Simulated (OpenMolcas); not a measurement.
**Tc³⁺ among point charges: CASSCF and CASPT2 levels and susceptibility**

How does a field of 6 point charges split the states of Tc³⁺, and what χT follows?

Program: OpenMolcas 26.06. Level of theory: state-averaged CASSCF and CASPT2, spin-orbit coupling by RASSI with atomic mean-field integrals. These are calculated values, not measurements, unless marked.

### 1 What is computed

| Item | Value |
| --- | --- |
| Species | Tc³⁺ (technetium, Z = 43, 40 electrons) |
| Basis | ANO-RCC-VDZP [6s5p3d1f], 43 functions |
| Scalar Hamiltonian | DKH2, point nucleus |
| Inactive shells | 1s 2s 2p 3s 3p 3d 4s 4p |
| Active space | 4 electrons in 5 orbitals (4d) |
| Some configurations of this space | 4d⁴ |
| Orbitals | optimised for each spin and parity, averaged over all roots |

The outer shells:

4d4
```
4d [↑ ][↑ ][↑ ][↑ ][  ]
```

The ion sits among 6 point charges of -1.5 e arranged as an octahedron (Oh), 1.82 Å from the ion.

Each step is its own input file, run in one work folder so that later steps find the files of earlier ones. Labels, J, g values, rates, χT and fits are worked out afterwards by a script from the matrices that RASSI stores. The input lists half of the charges; inversion (Group=XYZ) makes the rest.

### 2 One- and two-electron integrals

a.inp

```
&GATEWAY
Coord
1

Tc 0.0 0.0 0.0
Basis=ANO-RCC-VDZP
Group=XYZ
NoMove
AngMom=0.0 0.0 0.0
AMFI
XField
3 Angstrom 0
1.820000 0.000000 0.000000 -1.500000
0.000000 1.820000 0.000000 -1.500000
0.000000 0.000000 1.820000 -1.500000
&SEWARD
```

Launch:

```
$ OMP_NUM_THREADS=1 MOLCAS_MEM=1689 MOLCAS_PROJECT=a pymolcas a.inp > a.log
```

The log of the run:

```text
Basis set label: TC.ANO-RCC...6S5P3D1F.

      Electronic valence basis set:
      ------------------
      Associated Effective Charge  43.000000 au
      Associated Actual Charge     43.000000 au
      Nuclear Model: Point charge

      Shell  nPrim  nBasis  Cartesian Spherical Contaminant
         s      21       6        X
         p      18       5        X
         d      13       3                 X
         f       6       1                 X
                  Relativistic Douglas-Kroll-Hess integrals:
                    - DKH order of Hamiltonian: 2
                    - DKH order of Properties : 0
                  Atomic mean-field integrals
```

### 3 CASSCF: quintets of even parity, 5 roots

a.inp

```
&RASSCF
FileOrb=start.orb
Symmetry=1
Spin=5
nActEl=4 0 0
Inactive=9 9
Ras2=5 0
CIRoot=5 5 1
SDav=5
CIMx=300
Iter=120 100
PrWF=0.3
OrbListing=Nothing
MaxOrb=0
>>> COPY $Project.JobIph JOB001
```

Launch:

```
$ OMP_NUM_THREADS=1 MOLCAS_MEM=1689 MOLCAS_PROJECT=a pymolcas a.inp > a.log
```

start.orb holds the contracted functions of the basis, ordered by shell, or the orbitals of the step before.

The log of the run, cut to the lines that bear on the results:

```text
[...]
      Number of active orbitals                  5
[...]
      Spin quantum number                      2.0
[...]
      Active orbitals                            5   0
[...]
      Number of CSFs                             5
      Number of root(s) required                 5
[...]
      Convergence after 10 iterations
[...]
      Natural orbitals and occupation numbers for root  1
      sym 1:   1.000000   1.000000   1.000000   1.000000  -0.000000
      Natural orbitals and occupation numbers for root  2
      sym 1:   1.000000   1.000000   0.000000   1.000000   1.000000
      Natural orbitals and occupation numbers for root  3
      sym 1:   0.000000   1.000000   1.000000   1.000000   1.000000
::    RASSCF root number  1 Total energy:  -4288.60029973
::    RASSCF root number  2 Total energy:  -4288.60029973
::    RASSCF root number  3 Total energy:  -4288.53993158
::    RASSCF root number  4 Total energy:  -4288.53993158
::    RASSCF root number  5 Total energy:  -4288.53993158
```

### 4 Reference wave functions, triplets of even parity, 45 roots

a.inp

```
&RASSCF
FileOrb=start.orb
Symmetry=1
Spin=3
nActEl=4 0 0
Inactive=9 9
Ras2=5 0
CIRoot=45 45 1
SDav=45
CIMx=300
Iter=120 100
PrWF=0.3
OrbListing=Nothing
MaxOrb=0
>>> COPY $Project.JobIph JOB002
```

The log of the run, cut to the lines that bear on the results:

```text
[...]
      Number of active orbitals                  5
[...]
      Spin quantum number                      1.0
[...]
      Active orbitals                            5   0
[...]
      Number of CSFs                            45
      Number of root(s) required                45
[...]
      Convergence after  7 iterations
[...]
      Natural orbitals and occupation numbers for root  1
      sym 1:   1.936328   1.002641   0.997091   0.045711   0.018229
      Natural orbitals and occupation numbers for root  2
      sym 1:   0.999977   1.933412   1.000016   0.018823   0.047771
      Natural orbitals and occupation numbers for root  3
      sym 1:   0.997080   1.002653   1.936309   0.045729   0.018229
::    RASSCF root number  1 Total energy:  -4288.57150385
::    RASSCF root number  2 Total energy:  -4288.57150385
::    RASSCF root number  3 Total energy:  -4288.57150385
[...]
::    RASSCF root number 27 Total energy:  -4288.44213158
::    RASSCF root number 28 Total energy:  -4288.43826920
::    RASSCF root number 29 Total energy:  -4288.43826920
::    RASSCF root number 30 Total energy:  -4288.42873419
```

### 5 CASSCF: singlets of even parity, 50 roots

a.inp

```
&RASSCF
FileOrb=start.orb
Symmetry=1
Spin=1
nActEl=4 0 0
Inactive=9 9
Ras2=5 0
CIRoot=50 50 1
SDav=50
CIMx=300
Iter=120 100
PrWF=0.3
OrbListing=Nothing
MaxOrb=0
>>> COPY $Project.JobIph JOB003
```

Launch:

```
$ OMP_NUM_THREADS=1 MOLCAS_MEM=1689 MOLCAS_PROJECT=a pymolcas a.inp > a.log
```

The log of the run, cut to the lines that bear on the results:

```text
[...]
      Number of active orbitals                  5
[...]
      Spin quantum number                      0.0
[...]
      Active orbitals                            5   0
[...]
      Number of CSFs                            50
      Number of root(s) required                50
[...]
      Convergence after  7 iterations
[...]
      Natural orbitals and occupation numbers for root  1
      sym 1:   0.960490   1.038397   1.911195   0.073580   0.016338
      Natural orbitals and occupation numbers for root  2
      sym 1:   1.253044   1.853405   0.793612   0.030207   0.069731
      Natural orbitals and occupation numbers for root  3
      sym 1:   1.685248   0.669778   1.550129   0.052498   0.042347
::    RASSCF root number  1 Total energy:  -4288.53069001
::    RASSCF root number  2 Total energy:  -4288.53069001
::    RASSCF root number  3 Total energy:  -4288.53069001
[...]
::    RASSCF root number 27 Total energy:  -4288.40614377
::    RASSCF root number 28 Total energy:  -4288.39875301
::    RASSCF root number 29 Total energy:  -4288.37621114
::    RASSCF root number 30 Total energy:  -4288.37621114
```

### 6 RASSI: spin-orbit coupling between the states

a.inp

```
&RASSI
NrOfJobIphs=3 5 45 50
1 2 3 4 5
1 2 3 4 5 6 7 8 9 10 11 12 13 14 15 16 17 18 19 20 21 22 23 24 25 26 27
28 29 30 31 32 33 34 35 36 37 38 39 40 41 42 43 44 45
1 2 3 4 5 6 7 8 9 10 11 12 13 14 15 16 17 18 19 20 21 22 23 24 25 26 27
28 29 30 31 32 33 34 35 36 37 38 39 40 41 42 43 44 45 46 47 48 49 50
IphNames
JOB001
JOB002
JOB003
EJob
SpinOrbit
DIPRint=1.0
SOCoupling=1000.0
Subsets=2
Property=9
'ANGMOM' 1 'ANGMOM' 2 'ANGMOM' 3 'MLTPL  1' 1 'MLTPL  1' 2 'MLTPL  1' 3
'AMFI' 1 'AMFI' 2 'AMFI' 3
SOProperty=3
'ANGMOM' 1 'ANGMOM' 2 'ANGMOM' 3
```

The log of the run, cut to the lines that bear on the results:

```text
SPIN-FREE ENERGIES:
  (Shifted by EMIN (a.u.) =      -4288.6002997343)
 SF State       Relative EMIN(au)   Rel lowest level(eV)    D:o, cm**(-1)      L_eff
     1             0.0000000000        0.0000000000              0.0000         2.0
     2             0.0000000000        0.0000000000              0.0000         2.0
     6             0.0287958840        0.7835759231           6319.9660         3.9
     7             0.0287958840        0.7835759231           6319.9660         3.9
     8             0.0287958840        0.7835759231           6319.9660         3.9
     3             0.0603681517        1.6427010928          13249.2778         2.0
     4             0.0603681517        1.6427010928          13249.2778         2.0
     5             0.0603681517        1.6427010928          13249.2778         2.0
    51             0.0696097269        1.8941771660          15277.5692         4.7
    52             0.0696097269        1.8941771660          15277.5692         4.7
[...]
Eigenvalues of complex Hamiltonian:
   -----------------------------------
  (Shifted by EMIN (a.u.) =      -4288.6002997343)
 SO State       Relative EMIN(au)   Rel lowest level(eV)    D:o, cm**(-1)     J-value
     1            -0.0024855573        0.0000000000              0.0000         2.2
     2            -0.0017799216        0.0192013249            154.8691         2.3
     3            -0.0017799216        0.0192013251            154.8691         2.3
     4            -0.0017799216        0.0192013249            154.8691         2.0
     5            -0.0011450453        0.0364771900            294.2084         2.3
     6            -0.0011450453        0.0364771898            294.2084         2.3
     7            -0.0007459676        0.0473366452            381.7958         2.3
     8            -0.0007459676        0.0473366452            381.7958         2.3
     9            -0.0007459676        0.0473366453            381.7958         2.3
    10            -0.0003344413        0.0585348461            472.1154         2.4
    11             0.0254125440        0.7591460099           6122.9255         3.4
[...]
```

Time for these steps: 27 s (1 thread of Arm Neoverse V1, shared host).

Spin-free states, with their symmetry labels:

| state | degeneracy | E (cm-1) | free-ion L (%) |
| --- | --- | --- | --- |
| 5E | 2 | 0 | D (100) |
| 3T1 | 3 | 6320 | H (43) |
| 5T2 | 3 | 13249 | D (100) |
| 1T2 | 3 | 15278 | G (52) |
| 1E | 2 | 16378 | I (66) |
| 3E | 2 | 17557 | H (89) |
| 3T1 | 3 | 17836 | H (45) |
| 3T2 | 3 | 18603 | F (54) |
| 3A1 | 1 | 20459 | G (100) |
| 3A2 | 1 | 20664 | F (100) |
| 1A1 | 1 | 22218 | G (41) |
| 3E | 2 | 24092 | G (54) |
| 1A2 | 1 | 26208 | I (94) |
| 1T2 | 3 | 26221 | I (62) |
| 1T1 | 3 | 28079 | G (45) |
| 3T1 | 3 | 28267 | H (44) |
| 3T2 | 3 | 30472 | H (33) |
| 1E | 2 | 30940 | D (54) |
| 3T1 | 3 | 32292 | F (41) |
| 3T2 | 3 | 34714 | D (40) |
| 3E | 2 | 35562 | D (54) |
| 3T2 | 3 | 37654 | G (50) |
| 1T2 | 3 | 39234 | I (87) |
| 1A1 | 1 | 40464 | S (43) |

With spin-orbit coupling:

```csv
E (cm-1),Degeneracy,Label,2S+1
0.0,1,A1,5
154.9,3,T1,5
294.2,2,E,5
381.8,3,T2,5
472.1,1,A2,5
6123,1,A1,3
6576,3,T1,3
7059,3,T2,3
7163,2,E,3
13044,1,A1,5
13109,3,T1,5
13150,3,T2,5
13667,2,E,5
13713,3,T1,5
14038,3,T2,5
15290,3,T2,1
16336,2,E,1
17660,1,A1,3
17926,3,T1,3
18042,3,T1,3
18118,3,T2,3
18892,2,E,3
19060,3,T2,3
19106,3,T1,3
```

The table of states holds 24 of 43 computed; the rest, higher up, is left out.

Powder χT (cm³ K/mol): 0.05 at 2 K, 0.11 at 5 K, 0.23 at 10 K, 0.45 at 20 K, 1.11 at 50 K, 1.85 at 100 K, 2.21 at 150 K, 2.40 at 200 K, 2.50 at 250 K, 2.57 at 300 K.

A ligand-field fit to the states below 45000 cm-1 gives 10Dq = 13871 cm-1, B = 824 cm-1 and C = 3364 cm-1 (C/B = 4.08), with a deviation of 324 cm-1.

[end of part 1 of 2]
